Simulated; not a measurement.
# MgH2 (MgH2 supercell): relaxing the atoms and single point

Aim: for MgH2 (MgH2 supercell), 3 runs in a chain (relaxing the atoms and single point).

Method: DFT PBE, scalar-relativistic, plane waves, PAW, and further levels as typed in the inputs.

### 1 The system as given

The structure is tetragonal, space group P4_2/mnm (No. 136). Conventional cell: a = 4.562 Å, b = 4.562 Å, c = 3.021 Å, α = 90.00°, β = 90.00°, γ = 90.00°. Mg (site symmetry mmm) is surrounded by 6 H at 1.97 Å. H (site symmetry m2m) has 3 Mg at 1.97 Å as nearest neighbours.

Structure file:

```
Mg H
1.0
     9.12360    0.00000    0.00000
     0.00000    9.12360    0.00000
     0.00000    0.00000    9.06150
Mg H
24 48
Direct
  0.00000 0.00000 0.00000
  0.00000 0.00000 0.33333
  0.00000 0.00000 0.66667
  0.00000 0.50000 0.00000
  0.00000 0.50000 0.33333
  0.00000 0.50000 0.66667
  0.50000 0.00000 0.00000
  0.50000 0.00000 0.33333
  0.50000 0.00000 0.66667
  0.50000 0.50000 0.00000
  0.50000 0.50000 0.33333
  0.50000 0.50000 0.66667
  0.25000 0.25000 0.16667
  0.25000 0.25000 0.50000
  0.25000 0.25000 0.83333
  0.25000 0.75000 0.16667
  0.25000 0.75000 0.50000
  0.25000 0.75000 0.83333
  0.75000 0.25000 0.16667
  0.75000 0.25000 0.50000
  0.75000 0.25000 0.83333
  0.75000 0.75000 0.16667
  0.75000 0.75000 0.50000
  0.75000 0.75000 0.83333
  0.15255 0.15255 0.00000
  0.15255 0.15255 0.33333
  0.15255 0.15255 0.66667
  0.15255 0.65255 0.00000
  0.15255 0.65255 0.33333
  0.15255 0.65255 0.66667
  0.65255 0.15255 0.00000
  0.65255 0.15255 0.33333
  0.65255 0.15255 0.66667
  0.65255 0.65255 0.00000
  0.65255 0.65255 0.33333
  0.65255 0.65255 0.66667
  0.09745 0.40255 0.16667
  0.09745 0.40255 0.50000
  0.09745 0.40255 0.83333
  0.09745 0.90255 0.16667
  0.09745 0.90255 0.50000
  0.09745 0.90255 0.83333
  0.59745 0.40255 0.16667
  0.59745 0.40255 0.50000
  0.59745 0.40255 0.83333
  0.59745 0.90255 0.16667
  0.59745 0.90255 0.50000
  0.59745 0.90255 0.83333
  0.34745 0.34745 0.00000
  0.34745 0.34745 0.33333
  0.34745 0.34745 0.66667
  0.34745 0.84745 0.00000
  0.34745 0.84745 0.33333
  0.34745 0.84745 0.66667
  0.84745 0.34745 0.00000
  0.84745 0.34745 0.33333
  0.84745 0.34745 0.66667
  0.84745 0.84745 0.00000
  0.84745 0.84745 0.33333
  0.84745 0.84745 0.66667
  0.40255 0.09745 0.16667
  0.40255 0.09745 0.50000
  0.40255 0.09745 0.83333
  0.40255 0.59745 0.16667
  0.40255 0.59745 0.50000
  0.40255 0.59745 0.83333
  0.90255 0.09745 0.16667
  0.90255 0.09745 0.50000
  0.90255 0.09745 0.83333
  0.90255 0.59745 0.16667
  0.90255 0.59745 0.50000
  0.90255 0.59745 0.83333
```

### 2 Relaxing the atoms: MgH2 (MgH2 supercell), no spin

Input file input.yaml:

```yaml
crystal:
  lattice:
    - [9.1236, 0.0, 0.0]
    - [0.0, 9.1236, 0.0]
    - [0.0, 0.0, 9.0615]
  atoms:
    - { symbol: Mg, position: [0.0, 0.0, 0.0] }
    - { symbol: Mg, position: [0.0, 0.0, 0.33333333] }
    - { symbol: Mg, position: [0.0, 0.0, 0.66666667] }
    - { symbol: Mg, position: [0.0, 0.5, 0.0] }
    - { symbol: Mg, position: [0.0, 0.5, 0.33333333] }
    - { symbol: Mg, position: [0.0, 0.5, 0.66666667] }
    - { symbol: Mg, position: [0.5, 0.0, 0.0] }
    - { symbol: Mg, position: [0.5, 0.0, 0.33333333] }
    - { symbol: Mg, position: [0.5, 0.0, 0.66666667] }
    - { symbol: Mg, position: [0.5, 0.5, 0.0] }
    - { symbol: Mg, position: [0.5, 0.5, 0.33333333] }
    - { symbol: Mg, position: [0.5, 0.5, 0.66666667] }
    - { symbol: Mg, position: [0.25, 0.25, 0.16666667] }
    - { symbol: Mg, position: [0.25, 0.25, 0.5] }
    - { symbol: Mg, position: [0.25, 0.25, 0.83333333] }
    - { symbol: Mg, position: [0.25, 0.75, 0.16666667] }
    - { symbol: Mg, position: [0.25, 0.75, 0.5] }
    - { symbol: Mg, position: [0.25, 0.75, 0.83333333] }
    - { symbol: Mg, position: [0.75, 0.25, 0.16666667] }
    - { symbol: Mg, position: [0.75, 0.25, 0.5] }
    - { symbol: Mg, position: [0.75, 0.25, 0.83333333] }
    - { symbol: Mg, position: [0.75, 0.75, 0.16666667] }
    - { symbol: Mg, position: [0.75, 0.75, 0.5] }
    - { symbol: Mg, position: [0.75, 0.75, 0.83333333] }
    - { symbol: H, position: [0.15255, 0.15255, 0.0] }
    - { symbol: H, position: [0.15255, 0.15255, 0.33333333] }
    - { symbol: H, position: [0.15255, 0.15255, 0.66666667] }
    - { symbol: H, position: [0.15255, 0.65255, 0.0] }
    - { symbol: H, position: [0.15255, 0.65255, 0.33333333] }
    - { symbol: H, position: [0.15255, 0.65255, 0.66666667] }
    - { symbol: H, position: [0.65255, 0.15255, 0.0] }
    - { symbol: H, position: [0.65255, 0.15255, 0.33333333] }
    - { symbol: H, position: [0.65255, 0.15255, 0.66666667] }
    - { symbol: H, position: [0.65255, 0.65255, 0.0] }
    - { symbol: H, position: [0.65255, 0.65255, 0.33333333] }
    - { symbol: H, position: [0.65255, 0.65255, 0.66666667] }
    - { symbol: H, position: [0.09745, 0.40255, 0.16666667] }
    - { symbol: H, position: [0.09745, 0.40255, 0.5] }
    - { symbol: H, position: [0.09745, 0.40255, 0.83333333] }
    - { symbol: H, position: [0.09745, 0.90255, 0.16666667] }
    - { symbol: H, position: [0.09745, 0.90255, 0.5] }
    - { symbol: H, position: [0.09745, 0.90255, 0.83333333] }
    - { symbol: H, position: [0.59745, 0.40255, 0.16666667] }
    - { symbol: H, position: [0.59745, 0.40255, 0.5] }
    - { symbol: H, position: [0.59745, 0.40255, 0.83333333] }
    - { symbol: H, position: [0.59745, 0.90255, 0.16666667] }
    - { symbol: H, position: [0.59745, 0.90255, 0.5] }
    - { symbol: H, position: [0.59745, 0.90255, 0.83333333] }
    - { symbol: H, position: [0.34745, 0.34745, 0.0] }
    - { symbol: H, position: [0.34745, 0.34745, 0.33333333] }
    - { symbol: H, position: [0.34745, 0.34745, 0.66666667] }
    - { symbol: H, position: [0.34745, 0.84745, 0.0] }
    - { symbol: H, position: [0.34745, 0.84745, 0.33333333] }
    - { symbol: H, position: [0.34745, 0.84745, 0.66666667] }
    - { symbol: H, position: [0.84745, 0.34745, 0.0] }
    - { symbol: H, position: [0.84745, 0.34745, 0.33333333] }
    - { symbol: H, position: [0.84745, 0.34745, 0.66666667] }
    - { symbol: H, position: [0.84745, 0.84745, 0.0] }
    - { symbol: H, position: [0.84745, 0.84745, 0.33333333] }
    - { symbol: H, position: [0.84745, 0.84745, 0.66666667] }
    - { symbol: H, position: [0.40255, 0.09745, 0.16666667] }
    - { symbol: H, position: [0.40255, 0.09745, 0.5] }
    - { symbol: H, position: [0.40255, 0.09745, 0.83333333] }
    - { symbol: H, position: [0.40255, 0.59745, 0.16666667] }
    - { symbol: H, position: [0.40255, 0.59745, 0.5] }
    - { symbol: H, position: [0.40255, 0.59745, 0.83333333] }
    - { symbol: H, position: [0.90255, 0.09745, 0.16666667] }
    - { symbol: H, position: [0.90255, 0.09745, 0.5] }
    - { symbol: H, position: [0.90255, 0.09745, 0.83333333] }
    - { symbol: H, position: [0.90255, 0.59745, 0.16666667] }
    - { symbol: H, position: [0.90255, 0.59745, 0.5] }
    - { symbol: H, position: [0.90255, 0.59745, 0.83333333] }
scf:
  occupations: { method: fixed }
output:
  forces: true
  stress: false
kpoints:
  mp_grid: { grid: [2, 2, 2], shift: [0, 0, 0] }
hamiltonian:
  xc: pbe
relax:
  f_tol: 0.005
  max_steps: 60
```

Started as:

```console
$ dft run input.yaml --threads 8 --pin off --max-ram 16384MiB --backend cpu --events-out ev --progress --plain --runs-dir out
```

The program printed, shortened:

```text
Warning: RAYON_NUM_THREADS=8 ignored (pool sized by the plan → 8); use --threads N
[...]
Pseudopotentials: kind: paw
Pseudopotential: Mg, paw, valence charge 10, recommended cutoff 420 eV (normal), Mg.paw
Pseudopotential: H, paw, valence charge 1, recommended cutoff 420 eV (normal), H.paw
Functional definition: PBE
[...]
Crystal: 72 atoms, lattice volume = 754.280 Å³
Basis set: ecut = 420 eV, 14747 PW (Γ), exchange–correlation on 128×128×128 points (8 copies of the dense FFT grid, shifted against one another)
Bands: 216, of which v1, the nominal top of the filled ones, is band 144 counted from 1 (143 counted from 0)
Symmetry: 192 space group operations
Space group: P42/mnm (ITA 136), of the structure as read, at distance tolerance 9.1e-5 Å
k-points: 6 of 8
[...]
SCF iter   1: F=—  HF=-46946.162626 eV  |F-HF|=—  |Δ(HF+E_count)|=         —  Δρ=3.94e-4  dr2=5.20e-4  ethr=1.77e-3  ⟨swp⟩=4.5  Hψ=4210  notcnv=0  defer=404
[...]
relax step   1: F+E_penalty+E_count = -46946.16526729 eV  Δ(F+E_penalty+E_count) = +0.000e0 eV  max|allowed force component| = 1.491e-2 eV/Å  Δτ_max = 0.0000 Å  (6 SCF iters, dr2 threshold 6.25e-7 eV, accepted)
[...]
relax step   2: F+E_penalty+E_count = -46946.16705354 eV  Δ(F+E_penalty+E_count) = -1.786e-3 eV  max|allowed force component| = 3.369e-3 eV/Å  Δτ_max = 0.0046 Å  (5 SCF iters, accepted)
SCF converged after 5 iterations
Free energy (F): -46946.167054 eV
[...]
E sigma→0 (E₀):  -46946.167054 eV
[...]
    - { symbol: H, position: [0.34780343764819144, 0.8478034376481914, 0.3333333333333333] }
    - { symbol: H, position: [0.34780343764819144, 0.8478034376481914, 0.6666666666666666] }
    - { symbol: H, position: [0.8478034376481914, 0.34780343764819144, 2.5091511289048756e-36] }
    - { symbol: H, position: [0.8478034376481914, 0.34780343764819144, 0.3333333333333333] }
    - { symbol: H, position: [0.8478034376481914, 0.34780343764819144, 0.6666666666666666] }
    - { symbol: H, position: [0.8478034376481914, 0.8478034376481914, 2.0663597532157797e-36] }
    - { symbol: H, position: [0.8478034376481914, 0.8478034376481914, 0.3333333333333333] }
    - { symbol: H, position: [0.8478034376481914, 0.8478034376481914, 0.6666666666666666] }
    - { symbol: H, position: [0.4021965623518086, 0.09780343764819144, 0.16666666666666666] }
    - { symbol: H, position: [0.4021965623518086, 0.09780343764819144, 0.5] }
    - { symbol: H, position: [0.4021965623518086, 0.09780343764819144, 0.8333333333333333] }
    - { symbol: H, position: [0.4021965623518086, 0.5978034376481914, 0.16666666666666666] }
    - { symbol: H, position: [0.4021965623518086, 0.5978034376481914, 0.5] }
    - { symbol: H, position: [0.4021965623518086, 0.5978034376481914, 0.8333333333333333] }
    - { symbol: H, position: [0.9021965623518086, 0.09780343764819144, 0.16666666666666666] }
    - { symbol: H, position: [0.9021965623518086, 0.09780343764819144, 0.5] }
    - { symbol: H, position: [0.9021965623518086, 0.09780343764819144, 0.8333333333333333] }
    - { symbol: H, position: [0.9021965623518086, 0.5978034376481914, 0.16666666666666666] }
    - { symbol: H, position: [0.9021965623518086, 0.5978034376481914, 0.5] }
    - { symbol: H, position: [0.9021965623518086, 0.5978034376481914, 0.8333333333333333] }
```

It took 11 s on 8 threads of Arm Neoverse V1, shared host; peak memory 3.6 GiB.

Relaxation path:

| step | E - E(step 1) (eV/cell) | largest force component (eV/Å) |
| --- | --- | --- |
| 1 | 0.0000 | 0.0149 |
| 2 | -0.0018 | 0.0034 |

Step 1 is the start.

### 3 Single point

It takes the final geometry of step 2.

Input file input.yaml:

```yaml
crystal:
  lattice:
    - [9.1236, 0.0, 0.0]
    - [0.0, 9.1236, 0.0]
    - [0.0, 0.0, 9.0615]
  atoms:
    - { symbol: Mg, position: [0.0, 0.0, 0.0] }
    - { symbol: Mg, position: [0.0, 0.0, 0.3333333333] }
    - { symbol: Mg, position: [0.0, 0.0, 0.6666666667] }
    - { symbol: Mg, position: [0.0, 0.5, 0.0] }
    - { symbol: Mg, position: [0.0, 0.5, 0.3333333333] }
    - { symbol: Mg, position: [0.0, 0.5, 0.6666666667] }
    - { symbol: Mg, position: [0.5, 0.0, 0.0] }
    - { symbol: Mg, position: [0.5, 0.0, 0.3333333333] }
    - { symbol: Mg, position: [0.5, 0.0, 0.6666666667] }
    - { symbol: Mg, position: [0.5, 0.5, 0.0] }
    - { symbol: Mg, position: [0.5, 0.5, 0.3333333333] }
    - { symbol: Mg, position: [0.5, 0.5, 0.6666666667] }
    - { symbol: Mg, position: [0.25, 0.25, 0.1666666667] }
    - { symbol: Mg, position: [0.25, 0.25, 0.5] }
    - { symbol: Mg, position: [0.25, 0.25, 0.8333333333] }
    - { symbol: Mg, position: [0.25, 0.75, 0.1666666667] }
    - { symbol: Mg, position: [0.25, 0.75, 0.5] }
    - { symbol: Mg, position: [0.25, 0.75, 0.8333333333] }
    - { symbol: Mg, position: [0.75, 0.25, 0.1666666667] }
    - { symbol: Mg, position: [0.75, 0.25, 0.5] }
    - { symbol: Mg, position: [0.75, 0.25, 0.8333333333] }
    - { symbol: Mg, position: [0.75, 0.75, 0.1666666667] }
    - { symbol: Mg, position: [0.75, 0.75, 0.5] }
    - { symbol: Mg, position: [0.75, 0.75, 0.8333333333] }
    - { symbol: H, position: [0.1521965624, 0.1521965624, 0.0] }
    - { symbol: H, position: [0.1521965624, 0.1521965624, 0.3333333333] }
    - { symbol: H, position: [0.1521965624, 0.1521965624, 0.6666666667] }
    - { symbol: H, position: [0.1521965624, 0.6521965624, 0.0] }
    - { symbol: H, position: [0.1521965624, 0.6521965624, 0.3333333333] }
    - { symbol: H, position: [0.1521965624, 0.6521965624, 0.6666666667] }
    - { symbol: H, position: [0.6521965624, 0.1521965624, 0.0] }
    - { symbol: H, position: [0.6521965624, 0.1521965624, 0.3333333333] }
    - { symbol: H, position: [0.6521965624, 0.1521965624, 0.6666666667] }
    - { symbol: H, position: [0.6521965624, 0.6521965624, 0.0] }
    - { symbol: H, position: [0.6521965624, 0.6521965624, 0.3333333333] }
    - { symbol: H, position: [0.6521965624, 0.6521965624, 0.6666666667] }
    - { symbol: H, position: [0.0978034376, 0.4021965624, 0.1666666667] }
    - { symbol: H, position: [0.0978034376, 0.4021965624, 0.5] }
    - { symbol: H, position: [0.0978034376, 0.4021965624, 0.8333333333] }
    - { symbol: H, position: [0.0978034376, 0.9021965624, 0.1666666667] }
    - { symbol: H, position: [0.0978034376, 0.9021965624, 0.5] }
    - { symbol: H, position: [0.0978034376, 0.9021965624, 0.8333333333] }
    - { symbol: H, position: [0.5978034376, 0.4021965624, 0.1666666667] }
    - { symbol: H, position: [0.5978034376, 0.4021965624, 0.5] }
    - { symbol: H, position: [0.5978034376, 0.4021965624, 0.8333333333] }
    - { symbol: H, position: [0.5978034376, 0.9021965624, 0.1666666667] }
    - { symbol: H, position: [0.5978034376, 0.9021965624, 0.5] }
    - { symbol: H, position: [0.5978034376, 0.9021965624, 0.8333333333] }
    - { symbol: H, position: [0.3478034376, 0.3478034376, 0.0] }
    - { symbol: H, position: [0.3478034376, 0.3478034376, 0.3333333333] }
    - { symbol: H, position: [0.3478034376, 0.3478034376, 0.6666666667] }
    - { symbol: H, position: [0.3478034376, 0.8478034376, 0.0] }
    - { symbol: H, position: [0.3478034376, 0.8478034376, 0.3333333333] }
    - { symbol: H, position: [0.3478034376, 0.8478034376, 0.6666666667] }
    - { symbol: H, position: [0.8478034376, 0.3478034376, 0.0] }
    - { symbol: H, position: [0.8478034376, 0.3478034376, 0.3333333333] }
    - { symbol: H, position: [0.8478034376, 0.3478034376, 0.6666666667] }
    - { symbol: H, position: [0.8478034376, 0.8478034376, 0.0] }
    - { symbol: H, position: [0.8478034376, 0.8478034376, 0.3333333333] }
    - { symbol: H, position: [0.8478034376, 0.8478034376, 0.6666666667] }
    - { symbol: H, position: [0.4021965624, 0.0978034376, 0.1666666667] }
    - { symbol: H, position: [0.4021965624, 0.0978034376, 0.5] }
    - { symbol: H, position: [0.4021965624, 0.0978034376, 0.8333333333] }
    - { symbol: H, position: [0.4021965624, 0.5978034376, 0.1666666667] }
    - { symbol: H, position: [0.4021965624, 0.5978034376, 0.5] }
    - { symbol: H, position: [0.4021965624, 0.5978034376, 0.8333333333] }
    - { symbol: H, position: [0.9021965624, 0.0978034376, 0.1666666667] }
    - { symbol: H, position: [0.9021965624, 0.0978034376, 0.5] }
    - { symbol: H, position: [0.9021965624, 0.0978034376, 0.8333333333] }
    - { symbol: H, position: [0.9021965624, 0.5978034376, 0.1666666667] }
    - { symbol: H, position: [0.9021965624, 0.5978034376, 0.5] }
    - { symbol: H, position: [0.9021965624, 0.5978034376, 0.8333333333] }
scf:
  occupations: { method: fixed }
output:
  forces: true
  stress: false
  eigenvalues: true
  efg: {}
kpoints:
  mp_grid: { grid: [2, 2, 2], shift: [0, 0, 0] }
hamiltonian:
  xc: pbe
```

Started as:

```console
$ dft run input.yaml --threads 8 --pin off --max-ram 16384MiB --backend cpu --events-out ev --progress --plain --runs-dir out
```

The program printed, shortened:

```text
Warning: RAYON_NUM_THREADS=8 ignored (pool sized by the plan → 8); use --threads N
[...]
[... 4 set-up lines as earlier in the session ...]
[...]
Crystal: 72 atoms, lattice volume = 754.280 Å³
Basis set: ecut = 420 eV, 14747 PW (Γ), exchange–correlation on 128×128×128 points (8 copies of the dense FFT grid, shifted against one another)
Bands: 216, of which v1, the nominal top of the filled ones, is band 144 counted from 1 (143 counted from 0)
[... 2 set-up lines as earlier in the session ...]
k-points: 6 of 8
[...]
            electrostatic potential = -38.750521 V   contact ρ = none
[...]
            electrostatic potential = -38.750521 V   contact ρ = none
[...]
            electrostatic potential = -38.750521 V   contact ρ = none
[...]
            electrostatic potential = -38.750521 V   contact ρ = none
[...]
            electrostatic potential = -38.750521 V   contact ρ = none
[...]
            electrostatic potential = -38.750521 V   contact ρ = none
[...]
            electrostatic potential = -38.750521 V   contact ρ = none
[...]
            electrostatic potential = -38.750521 V   contact ρ = none
[...]
            electrostatic potential = -38.750521 V   contact ρ = none
[...]
            electrostatic potential = -38.750521 V   contact ρ = none
[...]
            electrostatic potential = -38.750521 V   contact ρ = none
[...]
            electrostatic potential = -38.750521 V   contact ρ = none
[...]
            electrostatic potential = -38.750521 V   contact ρ = none
[...]
            electrostatic potential = -38.750521 V   contact ρ = none
--- Band table (eV; the first three rows and the last of 6) ---
[...]
```

Run time: 6.8 s. Hardware: 8 threads of Arm Neoverse V1, shared host; peak memory 3.8 GiB.

### 4 Single point: r2SCAN

It takes the final geometry of step 2.

input.yaml: that of step 3 with these lines changed.

```diff
@@ -88,2 +88,2 @@
 hamiltonian:
-  xc: pbe
+  xc: r2scan
```

Started as:

```console
$ dft run input.yaml --threads 8 --pin off --max-ram 16384MiB --backend cpu --events-out ev --progress --plain --runs-dir out
```

The program printed, shortened:

```text
Warning: RAYON_NUM_THREADS=8 ignored (pool sized by the plan → 8); use --threads N
[...]
[... 1 set-up line as earlier in the session ...]
Pseudopotential: Mg, paw, valence charge 10, recommended cutoff 500 eV (meta_gga), Mg.paw
Pseudopotential: H, paw, valence charge 1, recommended cutoff 500 eV (meta_gga), H.paw
Functional definition: r2SCAN
[...]
Crystal: 72 atoms, lattice volume = 754.280 Å³
Basis set: ecut = 500 eV, 19205 PW (Γ), exchange–correlation on 288×288×288 points (64 copies of the dense FFT grid, shifted against one another)
Bands: 216, of which v1, the nominal top of the filled ones, is band 144 counted from 1 (143 counted from 0)
[... 2 set-up lines as earlier in the session ...]
k-points: 6 of 8
[...]
            electrostatic potential = -39.093489 V   contact ρ = none
[...]
            electrostatic potential = -39.093489 V   contact ρ = none
[...]
            electrostatic potential = -39.093489 V   contact ρ = none
[...]
            electrostatic potential = -39.093489 V   contact ρ = none
[...]
            electrostatic potential = -39.093489 V   contact ρ = none
[...]
            electrostatic potential = -39.093489 V   contact ρ = none
[...]
            electrostatic potential = -39.093489 V   contact ρ = none
[...]
            electrostatic potential = -39.093489 V   contact ρ = none
[...]
            electrostatic potential = -39.093489 V   contact ρ = none
[...]
            electrostatic potential = -39.093489 V   contact ρ = none
[...]
            electrostatic potential = -39.093489 V   contact ρ = none
[...]
            electrostatic potential = -39.093489 V   contact ρ = none
[...]
            electrostatic potential = -39.093489 V   contact ρ = none
[...]
            electrostatic potential = -39.093489 V   contact ρ = none
--- Band table (eV; the first three rows and the last of 6) ---
[...]
```

Run time: 14 s. Hardware: 8 threads of Arm Neoverse V1, shared host; peak memory 5.9 GiB.

### 5 Results

```
step   level  volume (Å³/atom)  pressure (GPa)  energy above the lowest (meV/atom)  gap on the mesh (eV)   time
   2     PBE             10.48             n/a                                 0.0                   n/a   11 s
   3     PBE             10.48             n/a                                 0.0                  3.88  6.8 s
   4  r2SCAN             10.48             n/a                                 n/a                  4.53   14 s
```

Energies compare only among runs of one formula, size, charge, level and basis; each such set counts from its lowest member.

**Reading.** The rows set the runs side by side; convergence of the settings was not tested in this session.

The gaps are Kohn-Sham values of a semilocal functional, not quasiparticle or optical gaps. Such gaps usually fall short of the measured ones.
